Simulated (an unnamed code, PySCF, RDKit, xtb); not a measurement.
# Solving C2H3BF−, step by step, part 2 of 2

Given the formula C2H3BF− (charge -1) and nothing else, which arrangement of the atoms is the most stable in the gas at 298.15 K, and what are its properties?

xtb, the unnamed code and PySCF; isolated molecules. The steps go on from the part before.

**11. c499a at CCSD(T)/def2-SVPD**

input.yaml

```yaml
crystal:
  periodic: [false, false, false]
  atoms:
    - {symbol: C, position_ang: [-0.835325, 0.707881, -1.309339]}
    - {symbol: C, position_ang: [0.349188, 1.276813, -1.487858]}
    - {symbol: B, position_ang: [-2.112847, 0.068770, -1.163231]}
    - {symbol: F, position_ang: [-2.939938, 0.223717, -0.019823]}
    - {symbol: H, position_ang: [-2.601169, -0.667521, -2.014848]}
    - {symbol: H, position_ang: [0.489782, 2.271350, -1.964251]}
    - {symbol: H, position_ang: [1.309317, 0.813104, -1.173283]}
basis:
  gaussian:
    orbitals: def2-SVPD
total_charge: -1
magnetization:
  spin_polarized: false
correlation:
  method: ccsd_t
  frozen_orbitals: {H: 0, C: 1, F: 1, B: 1}
```

Run with:

```bash
dft run input.yaml --threads 2 --pin off --max-ram 4350MiB --events-out events.jsonl --progress --plain --runs-dir runs
```

Standard output (excerpt; [...] marks lines left out):

```text
Warning: RAYON_NUM_THREADS=2 ignored (pool sized by the plan → 2); use --threads N
Functional definition: HF
  name "HF"
[...]
1062 factors; integrals over basis functions are off by at most 8.8e-4 eV
[...]
mean field -5481.72441281 eV, -201.4496565246 hartree, gradient 2.4e-6 eV, S^2 0.000000; 0 other end points of the search recorded, 0 dependent functions left out
4 core orbitals not correlated: weight in the atoms' cores, before any rotation towards them, 1.000 or more for the frozen orbitals, at most 0.000 for the correlated occupied ones
reference -5481.72441281 eV, -201.4496565246 hartree; 11, 11 occupied and 92, 92 virtual orbitals, 1062 factors
second order -15.52064525 eV of doubles, -0.00000000 eV of singles
cycle   1  -15.77486569 eV  change   -2.5e-1 eV  update   1.0e-1
[...]
cycle  10  -16.32103466 eV  change   -9.1e-6 eV  update   1.6e-5
perturbative correction -0.61065277 eV, -0.0224410754 hartree
Total energy: -5498.65610024 eV, -202.0718845609 hartree
```

Run time: 18 s. Hardware: 2 threads of AMD EPYC (Zen 3), shared host; peak memory 0.51 GiB.

**12. The ranking**

Energies in kcal/mol from c964; G adds the thermal terms to the CCSD(T)/def2-SVPD + MP2/def2-TZVPPD - MP2/def2-SVPD energy. The columns left of the relaxed level are at the tight-binding geometries.

| label | SMILES | spin | GFN2-xTB | HF/STO-3G | r2SCAN-D4/def2-SVPD | r2SCAN-D4/def2-SVPD, relaxed | HF/def2-SVPD | MP2/def2-SVPD | CCSD(T)/def2-SVPD + MP2/def2-TZVPPD - MP2/def2-SVPD | G | share at equilibrium | T1 |
| --- | --- | --- | --- | --- | --- | --- | --- | --- | --- | --- | --- | --- |
| c964 | C#C[BH2-]F | singlet | 0.0 | 0.0 | 0.0 | 0.0 | 0.0 | 0.0 | 0.0 | 0.0 | 100.0 % | 0.014 |
| c499a | C=C=[BH-]F | singlet | 16.0 | 22.1 | 1.8 | 2.3 | 6.8 | 9.2 | 6.4 | 7.6 | < 0.1 % | 0.016 |
| c696a | F[BH-]1C=C1 | singlet | 23.2 | 24.4 | 6.7 | 7.5 | 15.7 | 12.5 | 14.0 | 15.4 | < 0.1 % | 0.014 |

Lowest found: c964, `C#C[BH2-]F`, a singlet of point group Cs. Bond lengths: C1–C2 1.229 Å, C1–B3 1.595 Å, B3–F4 1.461 Å, C2–H5 1.073 Å, B3–H6 1.246 Å, B3–H7 1.246 Å. Angles: C2–C1–B3 178.8°, C1–B3–F4 110.6°, C1–C2–H5 179.6°, C1–B3–H6 108.9°, C1–B3–H7 108.9°, F4–B3–H6 109.7°, F4–B3–H7 109.7°, H6–B3–H7 109.0°.

```xyz
7

C    -0.5662    0.0464    0.4961
C    -1.3489    0.3094    1.4069
B     0.4554   -0.2631   -0.6893
F     0.5413   -1.7016   -0.9312
H    -2.0336    0.5311    2.2028
H     0.0625    0.3145   -1.7213
H     1.5783    0.1795   -0.3796
```

**13. Density, orbitals and dipole (PBE0/def2-TZVPD)**

input.yaml

```yaml
crystal:
  periodic: [false, false, false]
  atoms:
    - symbol: C
      position_ang: [-0.566189, 0.046427, 0.496058]
    - symbol: C
      position_ang: [-1.348928, 0.309425, 1.406925]
    - symbol: B
      position_ang: [0.455395, -0.263086, -0.689348]
    - symbol: F
      position_ang: [0.541301, -1.701606, -0.931194]
    - symbol: H
      position_ang: [-2.033605, 0.531120, 2.202846]
    - symbol: H
      position_ang: [0.062511, 0.314468, -1.721251]
    - symbol: H
      position_ang: [1.578335, 0.179452, -0.379645]
basis:
  gaussian: {orbitals: def2-TZVPD}
output: {forces: true, orbitals: {seedname: orbitals}}
total_charge: -1
hamiltonian: {xc: {name: PBE0}}
```

Run with:

```bash
dft run input.yaml --threads 2 --pin off --max-ram 4350MiB --events-out events.jsonl --progress --plain --runs-dir runs
```

Standard output (excerpt; [...] marks lines left out):

```text
Warning: RAYON_NUM_THREADS=2 ignored (pool sized by the plan → 2); use --threads N
Functional definition: PBE0
  name "PBE0"
[...]
863 factors; their error is unknown
[...]
mean field -5512.63168072 eV, -202.5854776704 hartree, gradient 2.9e-5 eV, S^2 0.000000; 0 other end points of the search recorded, 0 dependent functions left out
[...]
reference -5512.63171843 eV, -202.5854790563 hartree; 15, 15 occupied and 163, 163 virtual orbitals, 863 factors
Total energy: -5512.63171843 eV, -202.5854790563 hartree
Atom 0 at    -0.566189     0.046427     0.496058 Å, force    -0.805295     0.274515     0.937501 eV/Å
Atom 1 at    -1.348928     0.309425     1.406925 Å, force     0.636351    -0.216486    -0.740775 eV/Å
Atom 2 at     0.455395    -0.263086    -0.689348 Å, force     0.125480    -0.258637    -0.167850 eV/Å
Atom 3 at     0.541301    -1.701606    -0.931194 Å, force    -0.028532     0.401347     0.072674 eV/Å
Atom 4 at    -2.033605     0.531120     2.202846 Å, force     0.212181    -0.063694    -0.246160 eV/Å
Atom 5 at     0.062511     0.314468    -1.721251 Å, force     0.045611    -0.078810     0.174727 eV/Å
Atom 6 at     1.578335     0.179452    -0.379645 Å, force    -0.185797    -0.058236    -0.030119 eV/Å
Dipole moment:    -0.353056    -0.001505     0.398761 e Å
```

Wall time 8.7 s (2 threads of AMD EPYC (Zen 3), shared host).

**14. Frequencies after a tight-binding relaxation (GFN2-xTB)**

start.xyz

```xyz
7
c964
C     -0.566189     0.046427     0.496058
C     -1.348928     0.309425     1.406925
B      0.455395    -0.263086    -0.689348
F      0.541301    -1.701606    -0.931194
H     -2.033605     0.531120     2.202846
H      0.062511     0.314468    -1.721251
H      1.578335     0.179452    -0.379645
```

Run with:

```bash
xtb start.xyz --gfn 2 --ohess tight --chrg -1
```

Standard output (excerpt; [...] marks lines left out):

```text
* xtb version 6.7.1
[...]
          :  # basis functions                  19          :
[...]
          :  # electrons                        22          :
[...]
          :  Hamiltonian                  GFN2-xTB          :
[...]
          :  net charge                         -1          :
          :  unpaired electrons                  0          :
[...]
   *** convergence criteria satisfied after 12 iterations ***
[...]
   *** GEOMETRY OPTIMIZATION CONVERGED AFTER 5 ITERATIONS ***
[...]
   *** convergence criteria satisfied after 3 iterations ***
[...]
         ::                     SUMMARY                     ::
         :::::::::::::::::::::::::::::::::::::::::::::::::::::
         :: total energy             -11.955565551687 Eh    ::
         :: gradient norm              0.000437342348 Eh/a0 ::
         :: HOMO-LUMO gap              6.012235505526 eV    ::
         ::.................................................::
         :: SCC energy               -12.116778916272 Eh    ::
         :: -> isotropic ES            0.176872805453 Eh    ::
         :: -> anisotropic ES          0.014163360879 Eh    ::
         :: -> anisotropic XC          0.006401201114 Eh    ::
         :: -> dispersion             -0.003901938380 Eh    ::
         :: repulsion energy           0.161213364586 Eh    ::
         :: add. restraining           0.000000000000 Eh    ::
         :: total charge              -1.000000000000 e     ::
         :::::::::::::::::::::::::::::::::::::::::::::::::::::
[...]
        11        2.0000           -0.1662056              -4.5227 (HOMO)
        12                          0.0547400               1.4896 (LUMO)
[...]
     #   Z          covCN         q      C6AA      α(0)
     1   6 C        1.880    -0.139    35.042     9.561
     2   6 C        1.908    -0.172    36.034     9.695
     3   5 B        3.437     0.315    16.681     6.803
     4   9 F        0.717    -0.484    14.642     4.519
     5   1 H        0.927    -0.035     3.732     3.021
     6   1 H        0.911    -0.243    14.735     6.005
     7   1 H        0.911    -0.243    14.735     6.005
[...]
          | TOTAL ENERGY              -11.955565551691 Eh   |
          | TOTAL ENTHALPY            -11.909934935349 Eh   |
          | TOTAL FREE ENERGY         -11.942709705117 Eh   |
          | GRADIENT NORM               0.000437383281 Eh/α |
[...]
```

**15. Electronic excitations (TD-B3LYP/def2-SVPD)**

An in-house driver calls PySCF's response routines at TD-B3LYP/def2-SVPD; it has no typed input.

Standard output:

```text
coarse grid: 6208 points
cycle   1  E = -202.4759988940  dE =  8.952e-02  |g| = 6.061e-01  |ddm| = 7.098e+00
cycle   2  E = -202.3371191100  dE =  1.389e-01  |g| = 1.055e+00  |ddm| = 2.008e+00
cycle   3  E = -202.5674025599  dE = -2.303e-01  |g| = 1.516e-01  |ddm| = 1.049e+00
cycle   4  E = -202.5721627115  dE = -4.760e-03  |g| = 6.966e-02  |ddm| = 2.505e-01
cycle   5  E = -202.5732427331  dE = -1.080e-03  |g| = 2.866e-02  |ddm| = 9.737e-02
cycle   6  E = -202.5734384622  dE = -1.957e-04  |g| = 3.296e-03  |ddm| = 3.997e-02
cycle   7  E = -202.5734417810  dE = -3.319e-06  |g| = 8.671e-04  |ddm| = 8.286e-03
final grid: 61344 points
cycle   8  E = -202.6057985844  dE = -3.189e-05  |g| = 2.984e-03  |ddm| = 1.455e-01
cycle   9  E = -202.6057976698  dE =  9.145e-07  |g| = 3.507e-03  |ddm| = 1.377e-02
cycle  10  E = -202.6058010781  dE = -3.408e-06  |g| = 1.068e-03  |ddm| = 5.945e-03
cycle  11  E = -202.6058013512  dE = -2.731e-07  |g| = 2.813e-04  |ddm| = 1.302e-03
cycle  12  E = -202.6058013716  dE = -2.039e-08  |g| = 5.640e-05  |ddm| = 3.709e-04
cycle  13  E = -202.6058013722  dE = -6.050e-10  |g| = 2.943e-05  |ddm| = 9.392e-05
converged SCF energy = -202.6058013722

Static polarisability (au): isotropic 51.519, principal 42.051 43.582 68.924

Singlet excitations
state   eV       nm        f      main configurations
  1   5.2112    237.9   0.00003   H->L 0.91
  2   5.5274    224.3   0.01714   H->L+1 0.77, H->L+2 0.12
  3   6.0268    205.7   0.03823   H-1->L 0.92
  4   6.0497    204.9   0.01169   H->L+2 0.76, H->L+1 0.15
  5   6.1896    200.3   0.01665   H->L+3 0.48, H-1->L+1 0.32, H-1->L+2 0.13
  6   6.5790    188.5   0.00214   H-1->L+3 0.90
  7   6.7040    184.9   0.02522   H-2->L 0.75
  8   6.7299    184.2   0.07535   H-3->L 0.52, H-1->L+1 0.24, H-3->L+1 0.09

Triplet excitations (Tamm-Dancoff, eV): 5.0591 5.0641 5.3205
```

The roots found:

| excited state | energy (eV) | strength |
| --- | --- | --- |
| 1 | 5.211 | 0.0000 |
| 2 | 5.527 | 0.0171 |
| 3 | 6.027 | 0.0382 |
| 4 | 6.050 | 0.0117 |
| 5 | 6.190 | 0.0167 |
| 6 | 6.579 | 0.0021 |
| 7 | 6.704 | 0.0252 |
| 8 | 6.730 | 0.0754 |

**16. NMR shieldings (GIAO PBE0/pcSseg-1)**

An in-house driver calls PySCF's response routines at GIAO PBE0/pcSseg-1; it has no typed input.

Standard output:

```text
coarse grid: 6208 points
cycle   1  E = -202.3626919237  dE =  1.220e-01  |g| = 6.173e-01  |ddm| = 2.253e+00
cycle   2  E = -202.3006570180  dE =  6.203e-02  |g| = 8.925e-01  |ddm| = 1.887e+00
cycle   3  E = -202.4479567913  dE = -1.473e-01  |g| = 1.549e-01  |ddm| = 1.102e+00
cycle   4  E = -202.4528815173  dE = -4.925e-03  |g| = 6.466e-02  |ddm| = 1.390e-01
cycle   5  E = -202.4538519762  dE = -9.705e-04  |g| = 2.132e-02  |ddm| = 6.043e-02
cycle   6  E = -202.4539526224  dE = -1.006e-04  |g| = 2.268e-03  |ddm| = 1.926e-02
cycle   7  E = -202.4539540886  dE = -1.466e-06  |g| = 6.735e-04  |ddm| = 3.537e-03
final grid: 61344 points
cycle   8  E = -202.4826965865  dE = -2.744e-05  |g| = 3.436e-03  |ddm| = 1.763e-02
cycle   9  E = -202.4826971664  dE = -5.799e-07  |g| = 3.151e-03  |ddm| = 7.598e-03
cycle  10  E = -202.4826999627  dE = -2.796e-06  |g| = 6.130e-04  |ddm| = 3.580e-03
cycle  11  E = -202.4827000311  dE = -6.838e-08  |g| = 2.831e-04  |ddm| = 5.685e-04
cycle  12  E = -202.4827000503  dE = -1.915e-08  |g| = 7.118e-05  |ddm| = 2.346e-04
cycle  13  E = -202.4827000513  dE = -1.061e-09  |g| = 1.946e-05  |ddm| = 8.970e-05
cycle  14  E = -202.4827000514  dE = -5.645e-11  |g| = 4.212e-06  |ddm| = 1.366e-05
converged SCF energy = -202.4827000514

GIAO shielding tensors (ppm)
atom      isotropic    diamagn.    paramagn.     s11        s22        s33       span
  0 C       63.573     256.291    -192.718    -57.029    -45.074    292.821    349.850
  1 C      108.473     262.682    -154.209     42.372     45.877    237.170    194.797
  2 B      113.740     183.545     -69.805     96.766    101.194    143.259     46.493
  3 F      458.555     469.320     -10.766    392.570    462.375    520.719    128.149
  4 H       30.067      33.850      -3.783     25.439     25.820     38.942     13.503
  5 H       28.091      28.465      -0.374     25.429     28.610     30.233      4.803
  6 H       28.091      28.601      -0.510     25.429     28.611     30.233      4.803
```

Isotropic shieldings, averaged over atoms that the bond graph makes equivalent (absolute, not shifts):

| atoms | shielding (ppm) |
| --- | --- |
| C1 | 63.6 |
| C2 | 108.5 |
| B3 | 113.7 |
| F4 | 458.6 |
| H5 | 30.07 |
| H6, H7 | 28.09 |

**17. One electron fewer at the same geometry (PBE0/def2-TZVPD)**

input.yaml

```yaml
crystal:
  periodic: [false, false, false]
  atoms:
    - {symbol: C, position_ang: [-0.566189, 0.046427, 0.496058]}
    - {symbol: C, position_ang: [-1.348928, 0.309425, 1.406925]}
    - {symbol: B, position_ang: [0.455395, -0.263086, -0.689348]}
    - {symbol: F, position_ang: [0.541301, -1.701606, -0.931194]}
    - {symbol: H, position_ang: [-2.033605, 0.531120, 2.202846]}
    - {symbol: H, position_ang: [0.062511, 0.314468, -1.721251]}
    - {symbol: H, position_ang: [1.578335, 0.179452, -0.379645]}
basis:
  gaussian:
    orbitals: def2-TZVPD
magnetization:
  spin_polarized: true
  initial_magnetization: 1
hamiltonian:
  xc: pbe0
```

Run with:

```bash
dft run input.yaml --threads 2 --pin off --max-ram 4350MiB --events-out events.jsonl --progress --plain --runs-dir runs
```

Standard output:

```text
Warning: RAYON_NUM_THREADS=2 ignored (pool sized by the plan → 2); use --threads N
Functional definition: PBE0
  name "PBE0"
  parameter a = 0.25
  parameter kappa = 0.804
  parameter beta = 0.06672455060314922
  exchange = (1 - a)*pbe_x(kappa = kappa, mu = beta*pi^2/3) + a*exact_x
  correlation = pbe_c(beta = beta)
863 factors; their error is unknown
mean field evaluation 1: about -5504.5124 eV, gradient 3.0e1 eV
mean field evaluation 2: about -5501.7451 eV, gradient 3.6e1 eV
mean field evaluation 4: about -5508.5567 eV, gradient 4.4e0 eV
mean field evaluation 8: about -5508.6406 eV, gradient 8.5e-2 eV
mean field evaluation 16: about -5508.6502 eV, gradient 4.2e-3 eV
mean field evaluation 32: about -5508.4807 eV, gradient 1.7e0 eV
mean field -5508.65016145 eV, -202.4391595360 hartree, gradient 2.0e-5 eV, S^2 0.763758; 2 other end points of the search recorded, 0 dependent functions left out
reference -5508.65019707 eV, -202.4391608451 hartree; 15, 14 occupied and 163, 164 virtual orbitals, 863 factors
Total energy: -5508.65019707 eV, -202.4391608451 hartree
```

It took 25 s on 2 threads of AMD EPYC (Zen 3), shared host.

Difference from the parent: 3.98 eV.

**18. The triplet at the same geometry (PBE0/def2-TZVPD)**

Edit input.yaml of step 17 so:

```diff
@@ -13,5 +13,6 @@
     orbitals: def2-TZVPD
+total_charge: -1
 magnetization:
   spin_polarized: true
-  initial_magnetization: 1
+  initial_magnetization: 2
 hamiltonian:
```

Run with:

```bash
dft run input.yaml --threads 2 --pin off --max-ram 4350MiB --events-out events.jsonl --progress --plain --runs-dir runs
```

Standard output (excerpt; [...] marks lines left out):

```text
Warning: RAYON_NUM_THREADS=2 ignored (pool sized by the plan → 2); use --threads N
Functional definition: PBE0
  name "PBE0"
[...]
863 factors; their error is unknown
[...]
a density is far from that of the atoms, so the factors are made again for it
1256 factors; integrals over basis functions are off by at most 1.4e-3 eV
mean field -5507.78560587 eV, -202.4073877046 hartree, gradient 9.0e-6 eV, S^2 2.013272; 0 other end points of the search recorded, 0 dependent functions left out
reference -5507.78563357 eV, -202.4073887226 hartree; 16, 14 occupied and 162, 164 virtual orbitals, 1256 factors
Total energy: -5507.78563357 eV, -202.4073887226 hartree
```

It took 2.3 min on 2 threads of AMD EPYC (Zen 3), shared host; peak memory 0.57 GiB.

It lies 4.85 eV above the singlet.

**19. Stability of the closed-shell solution (PBE0/def2-SVP)**

job.py

```python
from pyscf import gto, dft

mol = gto.Mole()
mol.atom = '''
C   -0.566189   0.046427   0.496058
C   -1.348928   0.309425   1.406925
B    0.455395  -0.263086  -0.689348
F    0.541301  -1.701606  -0.931194
H   -2.033605   0.531120   2.202846
H    0.062511   0.314468  -1.721251
H    1.578335   0.179452  -0.379645
'''
mol.charge = -1
mol.max_memory = 3100
mol.basis = 'def2-svp'
mol.verbose = 3
mol.build()

myscf = dft.RKS(mol)
myscf.xc = 'pbe0'
myscf = myscf.density_fit(auxbasis='def2-universal-jkfit')
myscf.grids.level = 3
myscf.max_cycle = 100
myscf.kernel()
if not myscf.converged:
    myscf = myscf.newton().run(myscf.mo_coeff, myscf.mo_occ)

e_tot = myscf.e_tot
print('E = %.10f Eh' % e_tot)
mo_i, mo_e, stable_i, stable_e = myscf.stability(internal=True, external=True, return_status=True)
print('stable: internal', stable_i, 'external', stable_e)
```

Run with:

```bash
OMP_NUM_THREADS=2 python job.py
```

Standard output:

```text
converged SCF energy = -202.341815860893
E = -202.3418158609 Eh
<class 'pyscf.df.df_jk.DFRKS'> wavefunction is stable in the internal stability analysis
<class 'pyscf.df.df_jk.DFRKS'> wavefunction is stable in the real -> complex stability analysis
<class 'pyscf.df.df_jk.DFRKS'> wavefunction is stable in the RHF/RKS -> UHF/UKS stability analysis
stable: internal True external True
```

**20. Outcome**

This closing draws on all 2 parts.

```
                                                               quantity                                                                    value
                                                 lowest structure found                                                  C#C[BH2-]F, singlet, Cs
                                                          next finalist                            C=C=[BH-]F, singlet, 7.6 kcal/mol higher in G
                              share at equilibrium, among the finalists                                                                  100.0 %
                                                                 funnel  58 starts, 36 minima at GFN2-xTB, 8 screening runs, 3 relaxed, 3 ranked
         harmonic wavenumbers, lowest and highest (r2SCAN-D4/def2-SVPD)                                                        188 and 3444 cm⁻¹
                                    rotational constants, same geometry                                                1.063, 0.1369, 0.125 cm⁻¹
                                          HOMO energy (PBE0/def2-TZVPD)                                                                 -1.86 eV
                                          LUMO energy (PBE0/def2-TZVPD)                                                                  3.90 eV
HOMO–LUMO gap (to an unbound level, set by the basis) (PBE0/def2-TZVPD)                                                                  5.76 eV
                                 lowest excitation (TD-B3LYP/def2-SVPD)                                                      5.21 eV (f = 0.000)
                           strongest of the states computed, same level                                                      6.73 eV (f = 0.075)
                    lowest triplet excitation, same level, Tamm-Dancoff                                                                  5.06 eV
                                             vertical detachment energy                                                                  3.98 eV
                                          vertical triplet less singlet                                                                 +4.85 eV
```

**Reading.** The lowest structure found is `C#C[BH2-]F`. The margin of 7.6 kcal/mol over the next finalist is beyond the usual error of the last level; it says nothing of structures that weren't ranked. GFN2-xTB, HF/STO-3G, r2SCAN-D4/def2-SVPD, r2SCAN-D4/def2-SVPD, relaxed, HF/def2-SVPD and MP2/def2-SVPD already put its bonding pattern lowest among the structures in one piece. In an anion, excitations above the detachment energy lie in the continuum and hang on the basis, so they needn't be bound states. Lowest found is not proven lowest: the search is finite, and each finalist counts with one conformer. Patterns outside the rules of the enumeration were met only by chance.
